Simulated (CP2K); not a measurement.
# GaGeH5 (SMILES [GaH2][GeH3]) at PM6

What is the vertical electron affinity of GaGeH5 at PM6? 

The calculation is run with CP2K 2026.2.

6 further runs of the same task are left out: 1 that didn't finish, 5 set aside as unsound or not needed.

## 1. Starting point

GaGeH5: 7 atoms, total charge 0, spin state singlet. As SMILES, `[GaH2][GeH3]`. The shape is that of a PBE0-D4/def2-TZVP optimisation.

Bond lengths: Ga1–Ge2 2.444 Å, Ga1–H3 1.572 Å, Ga1–H4 1.572 Å, Ge2–H5 1.540 Å, Ge2–H6 1.543 Å, Ge2–H7 1.540 Å. Angles: Ga1–Ge2–H5 113.0°, Ga1–Ge2–H6 109.4°, Ga1–Ge2–H7 112.6°, Ge2–Ga1–H3 120.3°, Ge2–Ga1–H4 120.7°, H5–Ge2–H6 106.9°, H5–Ge2–H7 107.8°, H6–Ge2–H7 106.8°, H3–Ga1–H4 119.0°.

## 2. A single-point energy at PM6

The input, molecule.inp:

```
&FORCE_EVAL
   METHOD QUICKSTEP
   &DFT
      CHARGE 0
      MULTIPLICITY 1
      &QS
         METHOD PM6
         EPS_DEFAULT 1.0E-10
         &SE
            &COULOMB
               CUTOFF [angstrom] 50
               RC_RANGE [angstrom] 0
            &END
            &EXCHANGE
               CUTOFF [angstrom] 50
               RC_RANGE [angstrom] 0
            &END
         &END
      &END
      &POISSON
         PERIODIC NONE
         POISSON_SOLVER ANALYTIC
      &END
      &SCF
         SCF_GUESS ATOMIC
         EPS_SCF 1.0E-07
         MAX_SCF 150
         ADDED_MOS 4
         &DIAGONALIZATION
            ALGORITHM STANDARD
         &END
         &MIXING
            METHOD DIRECT_P_MIXING
            ALPHA 0.4
         &END
      &END
      &PRINT
         &MOMENTS
            PERIODIC F
            REFERENCE COM
            MAX_MOMENT 1
         &END
         &MO ON
            ENERGIES T
            OCCUPATION_NUMBERS T
            NDIGITS 6
            &EACH
               QS_SCF 0
            &END
            ADD_LAST NUMERIC
         &END
         &HIRSHFELD OFF
         &END
      &END
   &END
   &SUBSYS
      &CELL
         ABC [angstrom] 19.5 20.1 18.5
         PERIODIC NONE
      &END
      &COORD
         UNIT bohr
         Ga    -0.6925846    -2.5692716     0.2105155
         Ge     0.5249659     1.8668604    -0.2029566
         H      1.0013659    -4.4489822     1.7668939
         H     -3.1993063    -3.5747949    -1.0257433
         H     -0.5810908     3.1318431    -2.5787203
         H     -0.4650616     3.3633346     2.0958952
         H      3.4119005     2.2310107    -0.2656955
      &END
      &TOPOLOGY
         &CENTER_COORDINATES
         &END
      &END
   &END
&END

&GLOBAL
   PROJECT molecule
   RUN_TYPE ENERGY
   PRINT_LEVEL MEDIUM
&END
```

Command:

```sh
OMP_NUM_THREADS=1 cp2k.psmp -i molecule.inp -o molecule.out
```

Log:

```text
CP2K| version string:                                       CP2K version 2026.2
[...]
 GLOBAL| Method name                                                        CP2K
[...]
 GLOBAL| Run type                                                         ENERGY
[...]
                             - Atoms:                                          7
[...]
                             - Spherical basis functions:                     13
[...]
 Number of electrons:                                                         12
[...]
     1 P_Mix/Diag. 0.40E+00    0.0     0.84949936        -4.8100136484 -4.81E+00
[...]
    17 DIIS/Diag.  0.37E-07    0.0     0.00000007        -7.7064572988 -4.26E-14
  *** SCF run converged in    17 steps ***
  Core-core repulsion energy [eV]:                            307.94807773498087
  Core Hamiltonian energy [eV]:                              -297.39717976271913
  Two-electron integral energy [eV]:                         -440.50853140825564
  Electronic energy [eV]:                                    -517.65144546684689
  Total energy [eV]:                                         -209.70336773186602
  Atomic reference energy [eV]:                               208.10788811485014
  Heat of formation [kcal/mol]:                               -36.79263693808864
[...]
 SE_DIPOLE| Moment [Debye]          0.03046369      -0.04041381      -0.09277322
 SE_DIPOLE| Derivative [a.u.]       0.00000000       0.00000000       0.00000000
 ENERGY| Total FORCE_EVAL ( QS ) energy [hartree]             -7.706457298802178
[...]
```

Wall time 0.26 s (1 thread of Arm Neoverse V1, shared host).

## 3. The doublet anion at the same level

The input, qs.inp:

```
&force_eval
   method QS
   &dft
      charge -1
      multiplicity 2
      uks T
      &qs
         method PM6
         eps_default 1.0E-10
         &se
            &coulomb
               cutoff [angstrom] 50
               rc_range [angstrom] 0
            &end coulomb
            &exchange
               cutoff [angstrom] 50
               rc_range [angstrom] 0
            &end exchange
         &end se
      &end qs
      &poisson
         periodic NONE
         poisson_solver ANALYTIC
      &end poisson
      &scf
         scf_guess ATOMIC
         eps_scf 1.0E-07
         max_scf 100
         added_mos 2
         &diagonalization
            algorithm STANDARD
         &end diagonalization
         &mixing
            method DIRECT_P_MIXING
            alpha 0.4
         &end mixing
      &end scf
      ! extra output
      &print
         &moments
            periodic F
            reference COM
            max_moment 1
         &end moments
         &mo ON
            energies T
            occupation_numbers T
            ndigits 6
            &each
               qs_scf 0
            &end each
            add_last NUMERIC
         &end mo
         &hirshfeld OFF
         &end hirshfeld
      &end print
   &end dft
   ! structure
   &subsys
      ! vacuum box
      &cell
         abc [angstrom] 19.5 20.1 18.5
         periodic NONE
      &end cell
      &coord
         UNIT bohr
         Ga    -0.6925846    -2.5692716     0.2105155
         Ge     0.5249659     1.8668604    -0.2029566
         H      1.0013659    -4.4489822     1.7668939
         H     -3.1993063    -3.5747949    -1.0257433
         H     -0.5810908     3.1318431    -2.5787203
         H     -0.4650616     3.3633346     2.0958952
         H      3.4119005     2.2310107    -0.2656955
      &end coord
      &topology
         &center_coordinates
         &end center_coordinates
      &end topology
   &end subsys
&end force_eval

&global
   project_name qs
   run_type ENERGY
   print_level MEDIUM
&end global
```

Command:

```sh
OMP_NUM_THREADS=1 cp2k.psmp -i qs.inp > qs.out 2>&1
```

Log:

```text
CP2K| version string:                                       CP2K version 2026.2
[...]
 GLOBAL| Method name                                                        CP2K
[...]
 GLOBAL| Run type                                                         ENERGY
[...]
                             - Atoms:                                          7
[...]
                             - Spherical basis functions:                     13
[...]
 Number of electrons:                                                          7
[...]
     1 P_Mix/Diag. 0.40E+00    0.0     0.42483429        -4.9159799559 -4.92E+00
[...]
    26 DIIS/Diag.  0.74E-07    0.0     0.00000009        -7.7374894671 -7.90E-14
  *** SCF run converged in    26 steps ***
  Core-core repulsion energy [eV]:                            307.94807773498087
  Core Hamiltonian energy [eV]:                              -317.15582790589752
  Two-electron integral energy [eV]:                         -402.68009160753201
  Electronic energy [eV]:                                    -518.49587370966356
  Total energy [eV]:                                         -210.54779597468263
  Atomic reference energy [eV]:                               208.10788811485014
  Heat of formation [kcal/mol]:                               -56.26561636500801
[...]
 SE_DIPOLE| Moment [Debye]         -1.09482304      -4.12883506       0.30440434
 SE_DIPOLE| Derivative [a.u.]       0.00000000       0.00000000       0.00000000
 ENERGY| Total FORCE_EVAL ( QS ) energy [hartree]             -7.737489467076602
[...]
```

Wall time 0.3 s (1 thread of Arm Neoverse V1, shared host).

## 4. What came out

Level: PM6.

```
                                         quantity           value
                     singlet GaGeH5: total energy     -7.70646 Eh
                    singlet GaGeH5: dipole moment          0.11 D
                      singlet GaGeH5: HOMO energy       -10.52 eV
                      singlet GaGeH5: LUMO energy        -0.69 eV
                    singlet GaGeH5: HOMO–LUMO gap         9.83 eV
                singlet GaGeH5: heat of formation  -36.8 kcal/mol
                      doublet anion: total energy     -7.73749 Eh
doublet anion: HOMO energy (highest over α and β)        -1.00 eV
 doublet anion: LUMO energy (lowest over α and β)         5.08 eV
                 doublet anion: heat of formation  -56.3 kcal/mol
vertical electron affinity (to the doublet anion)        0.844 eV
```

**Reading.** At fixed nuclei the extra electron is bound by 0.84 eV (19.5 kcal/mol). A minimal valence basis can't be trusted even for the sign of an electron affinity.
